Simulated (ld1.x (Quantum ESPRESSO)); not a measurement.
# A TM potential for Yb, from input to tests

Task: generate the file, and judge it by its errors in other configurations, its logarithmic derivatives, its ghosts and its cutoff.

Program: ld1.x (Quantum ESPRESSO) 7.5. Reference atom: PBEsol, scalar-relativistic, spherical and spin-unpolarised. All values are calculated.

**1. The design**

The settings as typed:

| Item | Value |
| --- | --- |
| element | ytterbium (Yb, Z = 70) |
| type | norm-conserving Troullier–Martins (Kleinman–Bylander form) |
| frozen core | [Xe] |
| valence charge | 16 |
| reference configuration | 4f14 5d0 6s2 6p0 |
| partial waves | 6s (bound): rc 2.35 bohr; 6p (bound, empty): rc 3.10 bohr; 5d (bound, empty): rc 2.10 bohr; 4f (bound): rc 0.85 bohr |
| local potential | all-electron potential smoothed inside 1.55 bohr (lloc = -2) |
| core correction | Bessel-smoothed model core inside 0.65 bohr |

An earlier all-electron run gives the scale for the radii.

All-electron outer shells of the reference configuration (PBEsol, scalar-relativistic, ld1.x):

| shell | level (eV) | outermost node (bohr) | outermost maximum (bohr) |
| --- | --- | --- | --- |
| 5s | -54.97 | 0.58 | 1.07 |
| 5p | -27.46 | 0.62 | 1.24 |
| 6s | -3.94 | 1.46 | 3.28 |
| 4f | -3.06 | – | 0.49 |
| 6p | -1.08 | 1.81 | 4.66 |
| 5d | -0.68 | 0.70 | 2.12 |

**2. The generation run**

Contents of Yb.in:

```
 &input
   title='Yb', zed=70., rel=1, dft='PBESOL', iswitch=3,
   config='[Xe] 4f14 5d0 6s2 6p0',
   nld=4, rlderiv=3.35, eminld=-2.0, emaxld=5.0, deld=0.02
 /
 &inputp
   pseudotype=2, tm=.true., lloc=-2, rcloc=1.55,
   nlcc=.true., new_core_ps=.true., rcore=0.65,
   file_pseudopw='Yb.UPF', file_wfcaegen='ae.wfc', file_wfcncgen='nc.wfc', file_beta='beta', file_chi='chi'
 /
4
6S  1  0   2.00   0.00  2.35  2.35  0.0
6P  2  1   0.00   0.00  3.10  3.10  0.0
5D  3  2   0.00   0.00  2.10  2.10  0.0
4F  4  3  14.00   0.00  0.85  0.85  0.0
 &test
   configts(1)='4f14 5d0 6s2 6p0'
 /
```

Started as:

```
$ ld1.x < Yb.in > Yb.out
```

The output, Yb.out (without the banner and most projector matrices):

```text
     Program LD1 v.7.5
     --------------------------- All-electron run ----------------------------

     Yb
     scalar relativistic calculation

     atomic number is 70.00
     dft =PBESOL   lsd =0 sic =0 latt =0  beta=0.20 tr2=1.0E-14
     Exchange-correlation= PBESOL
                           (   1   4  10   8   0   0   0)
     mesh =1269 r(mesh) =  99.63413 a.u. xmin = -7.00 dx = 0.01250
     1 Ry =  13.60569312 eV, c = 137.03599908

     n l     nl                  e(Ry)          e(Ha)          e(eV)
     1 0     1S 1( 2.00)     -4499.7418     -2249.8709    -61222.1055
     2 0     2S 1( 2.00)      -762.3879      -381.1940    -10372.8161
     2 1     2P 1( 6.00)      -671.9551      -335.9775     -9142.4144
     3 0     3S 1( 2.00)      -171.8240       -85.9120     -2337.7846
     3 1     3P 1( 6.00)      -144.5695       -72.2848     -1966.9685
     4 0     4S 1( 2.00)       -33.7819       -16.8909      -459.6255
     4 1     4P 1( 6.00)       -24.8361       -12.4180      -337.9119
     3 2     3D 1(10.00)      -111.3884       -55.6942     -1515.5160
     5 0     5S 1( 2.00)        -4.0404        -2.0202       -54.9721
     5 1     5P 1( 6.00)        -2.0182        -1.0091       -27.4595
     4 2     4D 1(10.00)       -13.0682        -6.5341      -177.8024
     4 3     4F 1(14.00)        -0.2249        -0.1124        -3.0596
     5 2     5D 1( 0.00)        -0.0499        -0.0249        -0.6784
     6 0     6S 1( 2.00)        -0.2893        -0.1447        -3.9362
     6 1     6P 1( 0.00)        -0.0797        -0.0398        -1.0841

     final scf error:  7.9E-15 reached in  34 iterations

     Etot =  -28110.876065 Ry,  -14055.438033 Ha, -382467.953165 eV

     Ekin =   30636.252158 Ry,   15318.126079 Ha,  416827.445298 eV
     Encl =  -69211.796673 Ry,  -34605.898336 Ha, -941674.466019 eV
     Eh   =   11041.470558 Ry,    5520.735279 Ha,  150226.860045 eV
     Exc  =    -576.802109 Ry,    -288.401054 Ha,   -7847.792487 eV

     normalization and overlap integrals

     s(1S/1S) =  1.000000  <r> =   0.0197  <r2> =    0.0005  r(max) =   0.0123
     s(2S/2S) =  1.000000  <r> =   0.0833  <r2> =    0.0082  r(max) =   0.0708
     s(2P/2P) =  1.000000  <r> =   0.0742  <r2> =    0.0067  r(max) =   0.0572
     s(3S/3S) =  1.000000  <r> =   0.2168  <r2> =    0.0537  r(max) =   0.1997
     s(3P/3P) =  1.000000  <r> =   0.2163  <r2> =    0.0542  r(max) =   0.1972
     s(4S/4S) =  1.000000  <r> =   0.4880  <r2> =    0.2689  r(max) =   0.4557
     s(4P/4P) =  1.000000  <r> =   0.5184  <r2> =    0.3059  r(max) =   0.4790
     s(3D/3D) =  1.000000  <r> =   0.1961  <r2> =    0.0451  r(max) =   0.1595
     s(5S/5S) =  1.000000  <r> =   1.2080  <r2> =    1.6462  r(max) =   1.0661
     s(5P/5P) =  1.000000  <r> =   1.4507  <r2> =    2.4070  r(max) =   1.2386
     s(4D/4D) =  1.000000  <r> =   0.5602  <r2> =    0.3646  r(max) =   0.4912
     s(4F/4F) =  1.000001  <r> =   0.7912  <r2> =    0.8859  r(max) =   0.4851
     s(5D/5D) =  1.000000  <r> =   3.8321  <r2> =   19.6663  r(max) =   2.1202
     s(6S/6S) =  1.000000  <r> =   3.9084  <r2> =   17.4593  r(max) =   3.2838
     s(6P/6P) =  1.000000  <r> =   5.7870  <r2> =   39.0182  r(max) =   4.6600

     ------------------------ End of All-electron run ------------------------

     --------------------- Generating NC pseudopotential ---------------------

      Generating local potential from pseudized AE potential:
      Matching radius rcloc =   1.5500
      Enforcing V''(0)=0 (lloc=-2)

      Local pseudo, rcloc= 1.532 Estimated cut-off energy=    13.60 Ry

      Computing core charge for nlcc:

       r > 0.65 : true rho core
      Core charge pseudized with two Bessel functions
      Integrated core pseudo-charge :  35.71

      Wfc   6S  rcut= 2.343  Using Troullier-Martins method

      Wfc   6P  rcut= 3.085  Using Troullier-Martins method

      Wfc   5D  rcut= 2.120  Using Troullier-Martins method

      Wfc   4F  rcut= 0.841  Using Troullier-Martins method

     ------------------- End of pseudopotential generation -------------------

     [... the all-electron block is printed once more ...]


     Computing logarithmic derivative in   3.34603
     Computing logarithmic derivative in   3.34603
     Computing the partial wave expansion
     R is outside the sphere for l=    0 j= 0.00
     R is outside the sphere for l=    1 j= 0.00
     R is outside the sphere for l=    2 j= 0.00
     R is outside the sphere for l=    3 j= 0.00

     ---------------------- Testing the pseudopotential ----------------------

     Yb
     scalar relativistic calculation

     atomic number is 70.00   valence charge is 16.00
     dft =PBESOL   lsd =0 sic =0 latt =0  beta=0.20 tr2=1.0E-14
     mesh =1269 r(mesh) =  99.63413 xmin = -7.00 dx = 0.01250

     n l     nl             e AE (Ry)        e PS (Ry)    De AE-PS (Ry)
     4 3     4F   1(14.00)       -0.22488       -0.22470       -0.00018
     3 2     5D   1( 0.00)       -0.04986       -0.04986       -0.00000
     1 0     6S   1( 2.00)       -0.28930       -0.28930       -0.00000
     2 1     6P   1( 0.00)       -0.07968       -0.07968       -0.00000

     eps = 3.9E-15  iter = 13

     Etot =  -28110.876065 Ry,  -14055.438033 Ha, -382467.953165 eV
     Etotps =  -382.649181 Ry,    -191.324590 Ha,   -5206.207328 eV

     Ekin =     629.510765 Ry,     314.755383 Ha,    8564.930291 eV
     Encl =    -565.376315 Ry,    -282.688158 Ha,   -7692.336643 eV
     Ehrt =     251.073213 Ry,     125.536606 Ha,    3416.025086 eV
     Ecxc =    -187.637508 Ry,     -93.818754 Ha,   -2552.938349 eV
     (Ecc =    -131.216428 Ry,     -65.608214 Ha,   -1785.290457 eV)
     Epseu=    -510.219336 Ry,    -255.109668 Ha,   -6941.887713 eV

     ---------------------- End of pseudopotential test ----------------------
```

Wall time 3.3 s (1 thread of Intel Xeon 6975P-C, shared host). (Generation and the later configuration tests together.)

Partial waves on a coarse radial grid (AE all-electron, PS pseudo):

```
r (bohr)    5d AE   5d PS
   0.155   0.1039  0.0019
   0.310  -0.1194  0.0142
   0.465  -0.1768  0.0445
   0.620  -0.0755  0.0949
   0.775   0.0661  0.1614
   0.930   0.1945  0.2361
   1.085   0.2956  0.3090
   1.240   0.3699  0.3723
   1.395   0.4218  0.4215
   1.550   0.4564  0.4561
   1.705   0.4781  0.4780
   1.860   0.4903  0.4903
   2.015   0.4957  0.4957
   2.170   0.4963  0.4963
   2.325   0.4936  0.4936
   2.480   0.4887  0.4887
   2.635   0.4824  0.4824
   2.790   0.4752  0.4752
   2.945   0.4674  0.4674
   3.100   0.4591  0.4591
   3.255   0.4505  0.4505
   3.410   0.4414  0.4414
   3.565   0.4321  0.4321
   3.720   0.4225  0.4225
   3.875   0.4126  0.4126
   4.030   0.4025  0.4025
```

**3. Testing the new file in other configurations**

Contents of Yb.test.in:

```
 &input
   title='Yb', zed=70., rel=1, dft='PBESOL', iswitch=2,
   config='[Xe] 4f14 5d0 6s2 6p0'
 /
 &test
   file_pseudo='Yb.UPF', nconf=8,
   configts(1)='4f14 5d0 6s2 6p0',
   configts(2)='4f14 5d0 6s1 6p0',
   configts(3)='4f14 5d0 6s0 6p0',
   configts(4)='4f13 5d0 6s0 6p0',
   configts(5)='4f12 5d0 6s0 6p0',
   configts(6)='4f14 5d0 6s0 6p1',
   configts(7)='4f13 5d1 6s2 6p0',
   configts(8)='4f14 5d1 6s0 6p0'
 /
```

Started as:

```
$ ld1.x < Yb.test.in > Yb.test.out
```

Yb.test.out, the pseudopotential blocks, each with the warnings that came before it:

```text
     ---------------------- Testing the pseudopotential ----------------------

     Yb
     scalar relativistic calculation

     atomic number is 70.00   valence charge is 16.00
     dft =PBESOL   lsd =0 sic =0 latt =0  beta=0.20 tr2=1.0E-14
     mesh =1269 r(mesh) =  99.63413 xmin = -7.00 dx = 0.01250

     n l     nl             e AE (Ry)        e PS (Ry)    De AE-PS (Ry)
     4 3     4F   1(14.00)       -0.22488       -0.22470       -0.00018
     3 2     5D   1( 0.00)       -0.04986       -0.04986       -0.00000
     1 0     6S   1( 2.00)       -0.28930       -0.28930       -0.00000
     2 1     6P   1( 0.00)       -0.07968       -0.07968       -0.00000

     eps = 4.7E-15  iter = 11

     Etot =  -28110.876065 Ry,  -14055.438033 Ha, -382467.953163 eV
     Etotps =  -382.649178 Ry,    -191.324589 Ha,   -5206.207284 eV

     Ekin =     629.510770 Ry,     314.755385 Ha,    8564.930353 eV
     Encl =    -565.376314 Ry,    -282.688157 Ha,   -7692.336628 eV
     Ehrt =     251.073212 Ry,     125.536606 Ha,    3416.025074 eV
     Ecxc =    -187.637508 Ry,     -93.818754 Ha,   -2552.938349 eV
     (Ecc =    -131.216428 Ry,     -65.608214 Ha,   -1785.290457 eV)
     Epseu=    -510.219338 Ry,    -255.109669 Ha,   -6941.887735 eV

     ---------------------- End of pseudopotential test ----------------------

     ---------------------- Testing the pseudopotential ----------------------

     Yb
     [...]
     n l     nl             e AE (Ry)        e PS (Ry)    De AE-PS (Ry)
     4 3     4F   1(14.00)       -0.72019       -0.72194        0.00174
     3 2     5D   1( 0.00)       -0.47562       -0.47772        0.00210
     1 0     6S   1( 1.00)       -0.68059       -0.68191        0.00132
     2 1     6P   1( 0.00)       -0.40311       -0.40285       -0.00026

     eps = 3.5E-15  iter = 10

     Etot =  -28110.395071 Ry,  -14055.197535 Ha, -382461.408895 eV
     Etotps =  -382.167533 Ry,    -191.083766 Ha,   -5199.654174 eV
     dEtot_ae =       0.480995 Ry
     dEtot_ps =       0.481645 Ry,   Delta E=      -0.000650 Ry

     [...]
     ---------------------- End of pseudopotential test ----------------------

     Warning: n=2, l=1 expected 0 nodes, found 1
     ---------------------- Testing the pseudopotential ----------------------

     Yb
     [...]
     n l     nl             e AE (Ry)        e PS (Ry)    De AE-PS (Ry)
     4 3     4F   1(14.00)       -1.29810       -1.30918        0.01108  !
     3 2     5D   1( 0.00)       -0.97780       -0.98870        0.01090  !
     1 0     6S   1( 0.00)       -1.10689       -1.11470        0.00781  !
     2 1     6P   1( 0.00)       -0.75592       -0.91555        0.15963  !

     eps = 2.0E-15  iter = 12

     Etot =  -28109.503842 Ry,  -14054.751921 Ha, -382449.283115 eV
     Etotps =  -381.272139 Ry,    -190.636069 Ha,   -5187.471717 eV
     dEtot_ae =       1.372223 Ry
     dEtot_ps =       1.377039 Ry,   Delta E=      -0.004816 Ry

     [...]
     ---------------------- End of pseudopotential test ----------------------

     Warning: n=4, l=3 expected 0 nodes, found 1
     ---------------------- Testing the pseudopotential ----------------------

     Yb
     [...]
     n l     nl             e AE (Ry)        e PS (Ry)    De AE-PS (Ry)
     4 3     4F   1(13.00)       -2.64933       -2.87486        0.22553  !
     3 2     5D   1( 0.00)       -1.83833       -1.91695        0.07862  !
     1 0     6S   1( 0.00)       -1.76671       -1.79854        0.03183  !
     2 1     6P   1( 0.00)       -1.31074       -1.31074        0.00000

     eps = 3.9E-15  iter =  7

     Etot =  -28107.546796 Ry,  -14053.773398 Ha, -382422.656151 eV
     Etotps =  -379.210444 Ry,    -189.605222 Ha,   -5159.420936 eV
     dEtot_ae =       3.329269 Ry
     dEtot_ps =       3.438733 Ry,   Delta E=      -0.109464 Ry

     [...]
     ---------------------- End of pseudopotential test ----------------------

     Warning: n=1, l=0 expected 0 nodes, found 1
     ---------------------- Testing the pseudopotential ----------------------

     Yb
     [...]
     n l     nl             e AE (Ry)        e PS (Ry)    De AE-PS (Ry)
     4 3     4F   1(12.00)       -4.20535       -4.75246        0.54711  !
     3 2     5D   1( 0.00)       -2.82681       -3.01128        0.18448  !
     1 0     6S   1( 0.00)       -2.50952       -3.00385        0.49433  !
     2 1     6P   1( 0.00)       -1.95659       -1.95659        0.00000

     eps = 1.7E-15  iter =  7

     Etot =  -28104.131560 Ry,  -14052.065780 Ha, -382376.189499 eV
     Etotps =  -375.419173 Ry,    -187.709587 Ha,   -5107.838062 eV
     dEtot_ae =       6.744505 Ry
     dEtot_ps =       7.230004 Ry,   Delta E=      -0.485500 Ry

     [...]
     ---------------------- End of pseudopotential test ----------------------

     ---------------------- Testing the pseudopotential ----------------------

     Yb
     [...]
     n l     nl             e AE (Ry)        e PS (Ry)    De AE-PS (Ry)
     4 3     4F   1(14.00)       -0.83007       -0.84768        0.01761  !
     3 2     5D   1( 0.00)       -0.55556       -0.56564        0.01008  !
     1 0     6S   1( 0.00)       -0.74037       -0.74587        0.00550  !
     2 1     6P   1( 1.00)       -0.46202       -0.46298        0.00096

     eps = 8.5E-15  iter = 10

     Etot =  -28110.117360 Ry,  -14055.058680 Ha, -382457.630447 eV
     Etotps =  -381.886732 Ry,    -190.943366 Ha,   -5195.833682 eV
     dEtot_ae =       0.758706 Ry
     dEtot_ps =       0.762446 Ry,   Delta E=      -0.003740 Ry

     [...]
     ---------------------- End of pseudopotential test ----------------------

     ---------------------- Testing the pseudopotential ----------------------

     Yb
     [...]
     n l     nl             e AE (Ry)        e PS (Ry)    De AE-PS (Ry)
     4 3     4F   1(13.00)       -0.70865       -0.84836        0.13971  !
     3 2     5D   1( 1.00)       -0.13816       -0.15181        0.01364  !
     1 0     6S   1( 2.00)       -0.33745       -0.33441       -0.00305
     2 1     6P   1( 0.00)       -0.09670       -0.08974       -0.00696  !

     eps = 5.0E-15  iter = 18

     Etot =  -28110.504244 Ry,  -14055.252122 Ha, -382462.894281 eV
     Etotps =  -382.223244 Ry,    -191.111622 Ha,   -5200.412167 eV
     dEtot_ae =       0.371821 Ry
     dEtot_ps =       0.425933 Ry,   Delta E=      -0.054112 Ry

     [...]
     ---------------------- End of pseudopotential test ----------------------

     ---------------------- Testing the pseudopotential ----------------------

     Yb
     [...]
     n l     nl             e AE (Ry)        e PS (Ry)    De AE-PS (Ry)
     4 3     4F   1(14.00)       -0.61333       -0.60183       -0.01150  !
     3 2     5D   1( 1.00)       -0.40779       -0.40672       -0.00107
     1 0     6S   1( 0.00)       -0.62889       -0.63007        0.00118
     2 1     6P   1( 0.00)       -0.36836       -0.37003        0.00167

     eps = 5.7E-15  iter =  9

     Etot =  -28110.181658 Ry,  -14055.090829 Ha, -382458.505269 eV
     Etotps =  -381.952939 Ry,    -190.976470 Ha,   -5196.734480 eV
     dEtot_ae =       0.694407 Ry
     dEtot_ps =       0.696238 Ry,   Delta E=      -0.001831 Ry

     [...]
     ---------------------- End of pseudopotential test ----------------------
```

The tests as a table, with energies relative to 4f14 5d0 6s2 6p0. A star marks tests that logged a warning.

```tsv
valence configuration	charge	ΔE all-electron (eV)	error AE − PS (meV)
4f14 5d0 6s1 6p0	+1	6.544	-8.8
4f14 5d0 6s0 6p0 *	+2	18.670	-66
4f13 5d0 6s0 6p0 *	+3	45.297	-1489
4f12 5d0 6s0 6p0 *	+4	91.764	-6606
4f14 5d0 6s0 6p1	+1	10.323	-51
4f13 5d1 6s2 6p0	0	5.059	-736
4f14 5d1 6s0 6p0	+1	9.448	-25
```

**4. Does it scatter like the atom?**

Taken from the files of the generation run. The phase is arctan(r·u′/u) with u = r·R, unwrapped, with energies in Ry. A pole is an energy at which the radial function vanishes at the test radius. The pseudo phase is shifted by a multiple of π to meet the all-electron one at the reference energy. Levels narrower than the energy grid can be missing from the poles. The last column is the largest difference on the grid between −1 and +1 Ry.

```tsv
channel	radius (bohr)	reference (Ry)	poles AE	poles PS	window around the reference with phases within 0.05 rad (Ry)	largest difference near zero (rad)
s	3.35	-0.29	1.11	1.07, 4.42	below 2.1	0.005
p	3.35	-0.08	-1.98, 2.19	-0.62, 2.12	-0.5 to 0.4	3.066
d	3.35	-0.05	0.45, 4.18	0.44, 4.12	the whole range	0.001
f	3.35	-0.22	-0.21, 2.78	-0.21, 2.87	below 1.2	0.010
```

Phases (rad) along the scan:

```
E (Ry)    p AE    p PS    s AE    s PS
 -2.00  -1.496   1.340   1.315   1.320
 -1.52  -1.796   1.302   1.256   1.258
 -1.04  -1.864   1.234   1.133   1.133
 -0.56  -1.972  -1.896   0.728   0.729
 -0.08  -2.245  -2.245  -0.788  -0.788
  0.40  -3.321  -3.275  -1.367  -1.369
  0.88  -4.306  -4.280  -1.526  -1.531
  1.36  -4.557  -4.549  -1.611  -1.622
  1.84  -4.663  -4.666  -1.679  -1.707
  2.32  -4.729  -4.744  -1.759  -1.850
  2.80  -4.783  -4.821  -1.895  -2.528
  3.28  -4.842  -4.942  -2.298  -4.336
  3.76  -4.927  -5.350  -3.760  -4.595
  4.24  -5.108  -7.188  -4.368  -4.688
  4.72  -5.860  -7.625  -4.530  -4.750
```

**5. Plane-wave convergence, by spherical Bessel functions**

This step uses the generator's waves and projectors in a separate script. Basis: spherical Bessel functions vanishing at 20 bohr, q² up to the cutoff; potential fixed at the reference.

Even at 400 Ry an occupied level stays 11 mRy from its reference, so no cutoffs are read. Ghost test: ghost states, bound below the all-electron valence or empty levels of the same l: s at -34.2 eV, p at -8.7 eV.

**6. Outcome**

```
                                                quantity                                                            value
                                                 cutoffs                                                   not determined
                                            bound ghosts                                    s at -34.21 eV, p at -8.72 eV
                            largest test error (AE − PS)  -6606 meV, for 4f12 5d0 6s0 6p0 (one of 3 tests with a warning)
largest phase difference near zero energy, channels read                                                        3.066 rad
```

A bound ghost (s, p) makes it unfit for use: electrons can fall into a state that the atom doesn't have. The worst unpolarised test, 4f12 5d0 6s0 6p0, is off by 6606 meV on 91.8 eV; by total energies transferability rates as poor. That test lies far up in energy; among those under 40 eV, nearer to bonding, the largest error is 736 meV. Even at 400 Ry an occupied level stays 11 mRy from its reference, so no cutoffs are read. Of the channels read, p scatters worst near zero energy, by up to 3.07 rad. A step near π is an extra or missing state, not a misfit of shape. The pseudo curves have a pole with no partner nearby in the atom's: p at -0.62 Ry.
